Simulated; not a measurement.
# Tl2Pd: a trial structure relaxed

Where does Tl2Pd go from the start given, ThCu2 type (P6/mmm, No. 191)?

Program: an electronic-structure code. Level of theory: DFT PBE, scalar-relativistic, plane waves, PAW. These are calculated values, not measurements.

## (1) The structure to begin with

Symmetry: P6/mmm, No. 191, hexagonal system. Conventional cell: a = 4.608 Å, b = 4.608 Å, c = 3.638 Å, α = 90.00°, β = 90.00°, γ = 120.00°. Tl (site symmetry -6m2) has 3 Tl at 2.66 Å as nearest neighbours. Around Pd (site symmetry 6/mmm) lie 12 Tl at 3.22 Å and 2 Pd at 3.64 Å.

As a file:

```
Tl Pd
1.0
     4.60771    0.00000    0.00000
    -2.30386    3.99039    0.00000
     0.00000    0.00000    3.63767
Tl Pd
2 1
Cartesian
  0.0000 2.6603 1.8188
  2.3039 1.3301 1.8188
  0.0000 0.0000 0.0000
```

## (2) A first look at the start

Contents of input.yaml:

```yaml
crystal:
  lattice:
    - [4.6077106002, 0.0, 0.0]
    - [-2.3038553001, 3.9903944331, 0.0]
    - [0.0, 0.0, 3.637666629]
  atoms:
    - { symbol: Tl, position: [0.3333333333, 0.6666666667, 0.5] }
    - { symbol: Tl, position: [0.6666666667, 0.3333333333, 0.5] }
    - { symbol: Pd, position: [0.0, 0.0, 0.0] }
basis:
  ecutwfc: 420
kpoints:
  mp_grid: { grid: [6, 6, 6] }
hamiltonian:
  xc: pbe
scf:
  occupations: { method: gaussian, width: 0.1 }
  lower_state_search: "off"
output:
  forces: true
  stress: true
  eigenvalues: true
```

Launch:

```
$ dft run input.yaml --threads 1 --pin off --max-ram 2560MiB --backend cpu --events-out ev --progress --plain --runs-dir out
```

Log (excerpt; [...] marks lines left out):

```text
Warning: RAYON_NUM_THREADS=1 ignored (pool sized by the plan → 1); use --threads N
[...]
Pseudopotentials: kind: paw
Pseudopotential: Tl, paw, valence charge 13, recommended cutoff 420 eV (normal), Tl.paw
Pseudopotential: Pd, paw, valence charge 18, recommended cutoff 420 eV (normal), Pd.paw
Functional definition: PBE
[...]
Crystal: 3 atoms, lattice volume = 66.884 Å³
Basis set: ecut = 420 eV, 1339 PW (Γ), exchange–correlation on 64×64×50 points (8 copies of the dense FFT grid, shifted against one another)
Bands: 27, of which v1, the nominal top of the filled ones, is band 22 counted from 1 (21 counted from 0)
Symmetry: 24 space group operations
Space group: P6/mmm (ITA 191), of the structure as read, at distance tolerance 4.1e-5 Å
k-points: 28 of 216
[...]
SCF iter   1: F=—  HF=-29859.621175 eV  |F-HF|=—  |Δ(HF+E_count)|=         —  Δρ=4.53e-3  dr2=1.71e-2  ethr=1.77e-3  ⟨swp⟩=5.8  Hψ=3044  notcnv=0
[...]
SCF iter   6: F=-29859.621316 eV  HF=-29859.621316 eV  |F-HF|=1.04e-8  |Δ(HF+E_count)|=   5.02e-8  Δρ=9.41e-6  dr2=7.53e-8  ethr=2.27e-10  ⟨swp⟩=5.8  Hψ=3252  notcnv=0
[...]
SCF converged after 6 iterations
Free energy (F): -29859.621316 eV
[...]
E sigma→0 (E₀):  -29859.615157 eV
Entropy (-TS):   -0.012318 eV (-4.106 meV/atom)
Fermi energy:    13.553227 eV
[...]
--- Forces (eV/Å), atoms counted from 1 ---
  atom   1  Tl     0.00000000    -0.00000000     0.00000000
  atom   2  Tl     0.00000000     0.00000000     0.00000000
  atom   3  Pd     0.00000000    -0.00000000     0.00000000
[...]
--- Stress (GPa, compression-positive) ---
       17.412664      -0.000000       0.000000
       -0.000000      17.412664       0.000000
        0.000000       0.000000      -4.498384
  P = ⅓ Tr σ = 10.1090 GPa (101.090 kbar)
--- Band table (eV; the first three rows and the last of 28) ---
  k-point 0: bands = ["-70.0508", "-35.8419", "-35.8419", "-35.8072", "0.6710", "1.1195", "1.1195", "1.3822", "1.3822", "1.6817", "1.6817", "2.0744", "2.1788", "2.1788", "3.0416", "10.7743", "10.7743", "11.0800", "11.7507", "11.7507", "12.8572", "15.7645", "15.7645", "15.8711", "16.5472", [...]
[...]
```

Run time: 1.4 s. Hardware: 1 thread of Intel Xeon 6975P-C (Granite Rapids), shared host; peak memory 0.39 GiB.

From the probe: pressure 10.1 GPa, largest force 0.00 eV/Å, gap on this mesh none (metal). With stress or forces this large, a rough relaxation on a coarse mesh goes ahead of the careful one.

## (3) Rough relaxation on the coarse mesh

Edit input.yaml of step 2 so:

```diff
@@ -22 +22,6 @@
   eigenvalues: true
+relax:
+  adjacent_minimum: "off"
+  f_tol: 0.04
+  max_steps: 70
+  cell: { stress_tol: 0.4 }
```

Launch:

```
$ dft run input.yaml --threads 1 --pin off --max-ram 2560MiB --backend cpu --events-out ev --progress --plain --runs-dir out
```

Log:

```text
Warning: RAYON_NUM_THREADS=1 ignored (pool sized by the plan → 1); use --threads N
Engine: dft, x86_64-unknown-linux-gnu
Pseudopotentials: kind: paw
Pseudopotential: Tl, paw, valence charge 13, recommended cutoff 420 eV (normal), Tl.paw
Pseudopotential: Pd, paw, valence charge 18, recommended cutoff 420 eV (normal), Pd.paw
Functional definition: PBE
  parameter kappa = 0.804
  parameter beta = 0.06672455060314922
  exchange = pbe_x(kappa = kappa, mu = beta*pi^2/3)
  correlation = pbe_c(beta = beta)
Crystal: 3 atoms, lattice volume = 66.884 Å³
Basis set: ecut = 420 eV, 1339 PW (Γ), exchange–correlation on 64×64×50 points (8 copies of the dense FFT grid, shifted against one another)
Bands: 27, of which v1, the nominal top of the filled ones, is band 22 counted from 1 (21 counted from 0)
Symmetry: 24 space group operations
Space group: P6/mmm (ITA 191), of the structure as read, at distance tolerance 4.1e-5 Å
k-points: 28 of 216
Non-local potential: Tl, projectors of the file, l = 0: 2, l = 1: 2, l = 2: 2, l = 3: 1
Non-local potential: Pd, projectors of the file, l = 0: 2, l = 1: 2, l = 2: 2, l = 3: 1
PAW form: soft (Blöchl's): semilocal exchange-correlation on the pseudo side does not see the compensation charge
PAW one-centre angular grid: Tl, 590 points (default); XC on 64 Gauss nodes
PAW one-centre angular grid: Pd, 590 points (default); XC on 64 Gauss nodes
Initial density: superposition of atomic densities (neutral atoms: chi_scale 0, normalization atom), corrected by the library's trained network
Initial wavefunctions: pseudopotential atomic-orbital guess
Functional: x = pbe(κ = 0.804, μ = 0.2195149727645171), c = pbe(β = 0.06672455060314922)
SCF iter   1: F=—  HF=-29859.621175 eV  |F-HF|=—  |Δ(HF+E_count)|=         —  Δρ=4.53e-3  dr2=1.71e-2  ethr=1.77e-3  ⟨swp⟩=5.8  Hψ=3044  notcnv=0
preconditioner: auto → Kerker (q_TF=auto, 2.544 Å⁻¹)  [metal: Δε(μ)=0.009 eV  Ē_g=12.180 eV  σ=0.100 eV  W_gap=0.05  n_scr=20 (ndim 8)  ℏωp=27.2 eV  f_vac=0.000  D(μ)=2.44/eV (n_scr^D=20)]
SCF iter   2: F=—  HF=-29859.621311 eV  |F-HF|=—  |Δ(HF+E_count)|=   1.36e-4  Δρ=1.49e-3  dr2=9.76e-4  ethr=3.89e-5  ⟨swp⟩=2.4  Hψ=1347  notcnv=0
SCF iter   3: F=—  HF=-29859.621303 eV  |F-HF|=—  |Δ(HF+E_count)|=   8.25e-6  Δρ=7.41e-4  dr2=2.83e-4  ethr=2.22e-6  ⟨swp⟩=2.4  Hψ=1245  notcnv=0
SCF iter   4: F=—  HF=-29859.621317 eV  |F-HF|=—  |Δ(HF+E_count)|=   1.47e-5  Δρ=1.72e-4  dr2=2.18e-5  ethr=6.43e-7  ⟨swp⟩=2.5  Hψ=1113  notcnv=0
SCF iter   5: F=—  HF=-29859.621316 eV  |F-HF|=—  |Δ(HF+E_count)|=   1.44e-6  Δρ=3.58e-5  dr2=1.17e-6  ethr=4.95e-8  ⟨swp⟩=2.7  Hψ=1219  notcnv=0
SCF iter   6: F=-29859.621316 eV  HF=-29859.621316 eV  |F-HF|=1.04e-8  |Δ(HF+E_count)|=   5.03e-8  Δρ=9.41e-6  dr2=7.53e-8  ethr=2.27e-10  ⟨swp⟩=5.8  Hψ=3248  notcnv=0
SCF 1 converged in 6 iterations: F = -29859.621316 eV  dr2 = 7.53e-8
relax step   1: F+E_penalty+E_count = -29859.62131593 eV  Δ(F+E_penalty+E_count) = +0.000e0 eV  max|allowed force component| = 1.480e-16 eV/Å  Δτ_max = 0.0000 Å  P = +10.109 GPa  Ω = 66.884 Å³  (6 SCF iters, dr2 threshold 1.00e-7 eV, accepted)
Crystal: 3 atoms, lattice volume = 71.979 Å³
Basis set: ecut = 420 eV, 1367 PW (Γ), exchange–correlation on 64×64×50 points (8 copies of the dense FFT grid, shifted against one another)
Initial density: handed on by an earlier stage of this run
Initial wavefunctions: those handed on with the density
iter 1 solved again at ethr=3.05e-4 eV; its pass at ethr=3.10e-3 eV (dr2=1.34e-1 eV) is discarded
SCF iter   1: F=—  HF=-29860.159506 eV  |F-HF|=—  |Δ(HF+E_count)|=         —  Δρ=1.01e-2  dr2=1.36e-1  ethr=3.05e-4  ⟨swp⟩=1.0  Hψ=4196  notcnv=0
preconditioner: auto → Resta (q_TF=auto, 2.513 Å⁻¹)  ε∞=6.1  [insulator: Δε(μ)=0.111 eV  Ē_g=11.683 eV  σ=0.100 eV  W_gap=0.57  n_scr=20 (ndim 8)  ℏωp=26.3 eV  f_vac=0.000  D(μ)=1.70/eV (n_scr^D=8)  ε∞_Penn≈6.1]
SCF iter   2: F=—  HF=-29860.141255 eV  |F-HF|=—  |Δ(HF+E_count)|=   1.83e-2  Δρ=4.37e-3  dr2=2.79e-2  ethr=3.05e-4  ⟨swp⟩=1.1  Hψ=763  notcnv=0
SCF iter   3: F=—  HF=-29860.136571 eV  |F-HF|=—  |Δ(HF+E_count)|=   4.68e-3  Δρ=8.93e-4  dr2=1.06e-3  ethr=6.35e-5  ⟨swp⟩=1.8  Hψ=810  notcnv=0
SCF iter   4: F=—  HF=-29860.136512 eV  |F-HF|=—  |Δ(HF+E_count)|=   5.88e-5  Δρ=1.93e-4  dr2=1.89e-5  ethr=2.41e-6  ⟨swp⟩=1.7  Hψ=977  notcnv=0
SCF iter   5: F=—  HF=-29860.136516 eV  |F-HF|=—  |Δ(HF+E_count)|=   4.52e-6  Δρ=3.28e-5  dr2=8.24e-7  ethr=4.30e-8  ⟨swp⟩=2.4  Hψ=1108  notcnv=0
SCF iter   6: F=-29860.136517 eV  HF=-29860.136517 eV  |F-HF|=6.88e-8  |Δ(HF+E_count)|=   3.98e-7  Δρ=9.06e-6  dr2=8.95e-8  ethr=6.82e-10  ⟨swp⟩=6.3  Hψ=3059  notcnv=0
SCF 2 converged in 6 iterations: F = -29860.136517 eV  dr2 = 8.95e-8
relax step   2: F+E_penalty+E_count = -29860.13651659 eV  Δ(F+E_penalty+E_count) = -5.152e-1 eV  max|allowed force component| = 1.850e-17 eV/Å  Δτ_max = 0.0000 Å  P = +2.489 GPa  Ω = 71.979 Å³  energy of the carried Pulay correction = -2.235e-3 eV  (6 SCF iters, dr2 threshold 3.00e-7 eV, accepted)
Crystal: 3 atoms, lattice volume = 72.042 Å³
Basis set: ecut = 420 eV, 1397 PW (Γ), exchange–correlation on 64×64×50 points (8 copies of the dense FFT grid, shifted against one another)
iter 1 solved again at ethr=3.52e-5 eV; its pass at ethr=3.10e-3 eV (dr2=1.55e-2 eV) is discarded
SCF iter   1: F=—  HF=-29860.365565 eV  |F-HF|=—  |Δ(HF+E_count)|=         —  Δρ=4.82e-3  dr2=1.50e-2  ethr=3.52e-5  ⟨swp⟩=1.5  Hψ=4225  notcnv=0
preconditioner: auto → Kerker (q_TF=auto, 2.513 Å⁻¹)  [metal: Δε(μ)=0.062 eV  Ē_g=11.601 eV  σ=0.100 eV  W_gap=0.34  n_scr=20 (ndim 8)  ℏωp=26.2 eV  f_vac=0.000  D(μ)=1.98/eV (n_scr^D=8)]
SCF iter   2: F=—  HF=-29860.362912 eV  |F-HF|=—  |Δ(HF+E_count)|=   2.65e-3  Δρ=2.55e-3  dr2=4.55e-3  ethr=3.40e-5  ⟨swp⟩=1.0  Hψ=756  notcnv=0
SCF iter   3: F=—  HF=-29860.361968 eV  |F-HF|=—  |Δ(HF+E_count)|=   9.44e-4  Δρ=5.48e-4  dr2=3.36e-4  ethr=1.03e-5  ⟨swp⟩=2.4  Hψ=1204  notcnv=0
SCF iter   4: F=—  HF=-29860.361907 eV  |F-HF|=—  |Δ(HF+E_count)|=   6.16e-5  Δρ=1.59e-4  dr2=3.00e-5  ethr=7.64e-7  ⟨swp⟩=2.4  Hψ=1138  notcnv=0
SCF iter   5: F=—  HF=-29860.361898 eV  |F-HF|=—  |Δ(HF+E_count)|=   8.74e-6  Δρ=4.80e-5  dr2=2.26e-6  ethr=6.81e-8  ⟨swp⟩=2.3  Hψ=1094  notcnv=0
SCF iter   6: F=-29860.361898 eV  HF=-29860.361898 eV  |F-HF|=4.92e-9  |Δ(HF+E_count)|=   4.61e-8  Δρ=1.39e-5  dr2=1.88e-7  ethr=6.82e-10  ⟨swp⟩=5.0  Hψ=3180  notcnv=0
SCF 3 converged in 6 iterations: F = -29860.361898 eV  dr2 = 1.88e-7
relax step   3: F+E_penalty+E_count = -29860.36189793 eV  Δ(F+E_penalty+E_count) = -2.254e-1 eV  max|allowed force component| = 5.551e-17 eV/Å  Δτ_max = 0.0000 Å  P = +1.487 GPa  Ω = 72.042 Å³  energy of the carried Pulay correction = -2.435e-3 eV  (6 SCF iters, dr2 threshold 3.00e-7 eV, accepted)
[... 12 lines left out ...]
relax step   4: F+E_penalty+E_count = -29860.52269453 eV  Δ(F+E_penalty+E_count) = -1.608e-1 eV  max|allowed force component| = 6.168e-18 eV/Å  Δτ_max = 0.0000 Å  P = +0.440 GPa  Ω = 71.828 Å³  energy of the carried Pulay correction = -2.522e-3 eV  (6 SCF iters, dr2 threshold 3.00e-7 eV, accepted)
[... 13 lines left out ...]
relax step   5: F+E_penalty+E_count = -29860.57637834 eV  Δ(F+E_penalty+E_count) = -5.368e-2 eV  max|allowed force component| = 9.252e-18 eV/Å  Δτ_max = 0.0000 Å  P = +0.663 GPa  Ω = 70.719 Å³  energy of the carried Pulay correction = -2.240e-3 eV  (6 SCF iters, dr2 threshold 3.00e-7 eV, accepted)
[... 11 lines left out ...]
relax step   6: F+E_penalty+E_count = -29860.57752061 eV  Δ(F+E_penalty+E_count) = -1.142e-3 eV  max|allowed force component| = 1.272e-17 eV/Å  Δτ_max = 0.0000 Å  P = +0.219 GPa  Ω = 71.257 Å³  energy of the carried Pulay correction = -2.452e-3 eV  (6 SCF iters, dr2 threshold 3.00e-7 eV, accepted)
[... 12 lines left out ...]
relax step   7: F+E_penalty+E_count = -29860.59213535 eV  Δ(F+E_penalty+E_count) = -1.461e-2 eV  max|allowed force component| = 1.465e-17 eV/Å  Δτ_max = 0.0000 Å  P = +0.639 GPa  Ω = 71.257 Å³  stress off target by 9.55e-1 GPa  SCF on the basis re-selected at this cell (its energy is not comparable with the rows above)  (6 SCF iters)
[... 13 lines left out ...]
relax step   8: F+E_penalty+E_count = -29860.59506987 eV  Δ(F+E_penalty+E_count) = -2.935e-3 eV  max|allowed force component| = 8.095e-18 eV/Å  Δτ_max = 0.0000 Å  P = +0.105 GPa  Ω = 72.066 Å³  energy of the carried Pulay correction = -2.555e-4 eV  (6 SCF iters, dr2 threshold 3.00e-7 eV, accepted)
iter 1 solved again at ethr=1.61e-8 eV; its pass at ethr=3.10e-3 eV (dr2=7.06e-6 eV) is discarded
SCF iter   1: F=—  HF=-29860.595268 eV  |F-HF|=—  |Δ(HF+E_count)|=         —  Δρ=9.95e-5  dr2=2.46e-7  ethr=1.61e-8  ⟨swp⟩=3.4  Hψ=5092  notcnv=0
preconditioner: auto → Kerker (q_TF=auto, 2.513 Å⁻¹)  [metal: Δε(μ)=0.078 eV  Ē_g=11.592 eV  σ=0.100 eV  W_gap=0.42  n_scr=26 (ndim 8)  ℏωp=26.2 eV  f_vac=0.000  D(μ)=0.99/eV (n_scr^D=6)]
SCF iter   2: F=—  HF=-29860.595292 eV  |F-HF|=—  |Δ(HF+E_count)|=   2.46e-5  Δρ=5.04e-5  dr2=5.76e-8  ethr=5.58e-10  ⟨swp⟩=2.2  Hψ=1349  notcnv=0
iter 3 did not close the SCF: its close was put off for the readings that it lacked (scf_convergence_deferred on its scf_iter line)
SCF iter   3: F=-29860.595304 eV  HF=-29860.595304 eV  |F-HF|=3.67e-8  |Δ(HF+E_count)|=   1.16e-5  Δρ=3.15e-6  dr2=1.19e-9  ethr=1.31e-10  ⟨swp⟩=2.7  Hψ=1323  notcnv=0
iter 4 did not close the SCF: its close was put off for the readings that it lacked (scf_convergence_deferred on its scf_iter line)
SCF iter   4: F=-29860.595304 eV  HF=-29860.595304 eV  |F-HF|=2.11e-10  |Δ(HF+E_count)|=   3.67e-8  Δρ=4.58e-7  dr2=1.73e-10  ethr=2.70e-12  ⟨swp⟩=2.4  Hψ=1095  notcnv=0
iter 5 did not close the SCF: its close was put off for the readings that it lacked (scf_convergence_deferred on its scf_iter line)
SCF iter   5: F=-29860.595304 eV  HF=-29860.595304 eV  |F-HF|=1.09e-11  |Δ(HF+E_count)|=  2.40e-10  Δρ=1.06e-7  dr2=1.40e-11  ethr=1.00e-12  ⟨swp⟩=1.0  Hψ=756  notcnv=0
SCF iter   6: F=-29860.595304 eV  HF=-29860.595304 eV  |F-HF|=1.09e-11  |Δ(HF+E_count)|=  7.28e-12  Δρ=3.41e-8  dr2=1.79e-12  ethr=1.00e-12  ⟨swp⟩=2.0  Hψ=1842  notcnv=0
SCF 9 converged in 6 iterations: F = -29860.595304 eV  dr2 = 1.79e-12
relax step   9: F+E_penalty+E_count = -29860.59530381 eV  Δ(F+E_penalty+E_count) = -2.339e-4 eV  max|allowed force component| = 1.041e-17 eV/Å  Δτ_max = 0.0000 Å  P = +0.101 GPa  Ω = 72.066 Å³  stress off target by 1.88e-1 GPa  SCF on the basis re-selected at this cell (its energy is not comparable with the rows above)  (6 SCF iters)
basis re-selected at this cell: Δ(F+E_penalty+E_count) = -2.339e-4 eV, ΔP = -0.004 GPa vs the last step (what re-selecting the basis moved, of the pressure what is left beyond the Pulay correction that the steps carried, after the strain that the cell walked since its last selection, with what the two solves' SCF thresholds leave and, on support functions, any second-order correction that the steps lacked; it is no measure of the basis error at this ecutwfc). This SCF's stress stands 1.88e-1 GPa from its target on what of the cell is left free (relax.cell.stress_tol is 4.00e-1 GPa) and its largest allowed force component is 1.04e-17 eV/Å (relax.f_tol is 4.00e-2 eV/Å): within both
SCF converged after 6 iterations
Free energy (F): -29860.595304 eV
Harris-Foulkes:  -29860.595304 eV  (|F-HF|=1.09e-11)
Internal energy: -29860.590359 eV  (E = F + TS)
E sigma→0 (E₀):  -29860.592831 eV
Entropy (-TS):   -0.004945 eV (-1.648 meV/atom)
Fermi energy:    12.348641 eV
--- Per-component energies (eV) ---
  E_band       = -202.486374
  E_kinetic    = 1183.726086
  E_local      = -4104.433741  (includes V_loc(G=0)·N_el)
  E_nonlocal   = 853.622577
  E_hartree    = 1619.464667
  E_xc         = -628.705273
  E_vxc        = -494.118034  (∫ρ·V_xc dr)
  E_paw        = -24082.018454  (= ΣΔE_a)
  E_vpaw       = -880.212821  (= ΣTr[D̂ρ^β])
  E_aug_tail   = 0.000280  (compensation charges beyond the density's cutoff)
  E_ewald      = -4702.246501
  E_smearing   = -0.004945  (= −TS)
  E_closure    = -0.000000  (closes the sum)
  Σ components = -29860.595304   (vs F -29860.595304, Δ=0.00e0)
--- Forces (eV/Å), atoms counted from 1 ---
  atom   1  Tl     0.00000000     0.00000000     0.00000000
  atom   2  Tl    -0.00000000     0.00000000     0.00000000
  atom   3  Pd     0.00000000     0.00000000     0.00000000
  max |Σ_I F_I| component: 0.00e0 eV/Å
--- Stress (GPa, compression-positive) ---
        0.056924      -0.000000       0.000000
       -0.000000       0.056924       0.000000
        0.000000       0.000000       0.188228
  P = ⅓ Tr σ = 0.1007 GPa (1.007 kbar)
--- Band table (eV; the first three rows and the last of 28) ---
  k-point 0: bands = ["-71.1874", "-36.9553", "-36.9553", "-36.9042", "-0.2452", "0.0619", "0.4535", "0.4535", "0.7367", "0.7367", "0.7980", "0.7980", "1.0702", "1.0702", "2.2025", "8.3864", "9.3828", "9.3828", "9.4549", "11.1403", "11.1403", "13.3183", "13.3183", "13.7136", "13.7136", "13.9156", "20.0450"]
  k-point 1: bands = ["-71.1862", "-36.9537", "-36.9537", "-36.9226", "0.0069", "0.4008", "0.4622", "0.4622", "0.6425", "0.6425", "0.7497", "0.7497", "0.9583", "0.9583", "2.6948", "8.7604", "9.7029", "9.7029", "9.8972", "10.7132", "10.7132", "13.5308", "13.5308", "13.9572", "14.5355", "14.5355", "16.9153"]
  k-point 2: bands = ["-71.1839", "-36.9592", "-36.9505", "-36.9505", "0.3105", "0.3105", "0.4327", "0.5259", "0.5259", "0.7064", "0.7064", "0.8138", "0.8138", "1.1119", "4.3167", "10.0608", "10.1207", "10.1207", "10.2884", "10.3148", "10.3148", "12.5366", "14.1312", "14.1312", "15.4823", "16.3757", "16.3757"]
  k-point 27: bands = ["-71.1828", "-36.9775", "-36.9489", "-36.9489", "0.0905", "0.1919", "0.3787", "0.3787", "0.4879", "0.4879", "0.6896", "1.2616", "1.2879", "1.2879", "7.5998", "7.5998", "9.9799", "9.9799", "10.8075", "10.8075", "11.0823", "11.5946", "11.6803", "11.6803", "15.4370", "18.7410", "18.7410"]
--- Relaxed structure (7 steps of the walk, 7 accepted, 2 SCFs on fresh bases) ---
  F+E_penalty+E_count = -29860.59530381 eV   max|allowed force component| = 1.041e-17 eV/Å   (the final SCF, on the basis selected at the relaxed cell)
  cell:  # Å, volume = 72.0662 Å³
    - [5.237632700801373, -2.368353255360905e-34, 0.0]
    - [-2.6188163504006865, 4.5359229745860885, 0.0]
    - [0.0, 0.0, 3.033409697998653]
  atoms:
    - { symbol: Tl, position: [0.33333333333333326, 0.6666666666666665, 0.5] }
    - { symbol: Tl, position: [0.6666666666666666, 0.33333333333333326, 0.5] }
    - { symbol: Pd, position: [-3.9888701634151255e-35, -6.584474334608432e-35, 0.0] }
```

It took 15 s on 1 thread of Intel Xeon 6975P-C (Granite Rapids), shared host; peak memory 0.42 GiB.

Step by step:

```
step  energy from step 1 (eV/cell)  largest force component (eV/Å)  pressure (GPa)  volume (Å³)
   1                        0.0000                          0.0000           10.11        66.88
   2                       -0.5152                          0.0000            2.49        71.98
   3                       -0.7406                          0.0000            1.49        72.04
   4                       -0.9014                          0.0000            0.44        71.83
   5                       -0.9551                          0.0000            0.66        70.72
   6                       -0.9562                          0.0000            0.22        71.26
   7                       -0.9708                          0.0000            0.64        71.26
   8                       -0.9738                          0.0000            0.11        72.07
   9                       -0.9740                          0.0000            0.10        72.07
```

Step 1 is the start. Steps 7, 9 each repeat the geometry before them on a plane-wave basis chosen anew, so the energy can jump there without any move.

|  | before | after | change |
| --- | --- | --- | --- |
| a (Å) | 4.608 | 5.238 | +13.7 % |
| b (Å) | 4.608 | 5.238 | +13.7 % |
| c (Å) | 3.638 | 3.033 | -16.6 % |
| volume (Å³/atom) | 22.29 | 24.02 | +7.7 % |
| shortest distance (Å) | 2.660 | 3.024 | +13.7 % |
| space group (0.01 Å) | P6/mmm | P6/mmm | same |

The run keeps the 24 symmetry operations of the start, so it could not have lowered the symmetry.

(Part 1 of 2 ends here.)
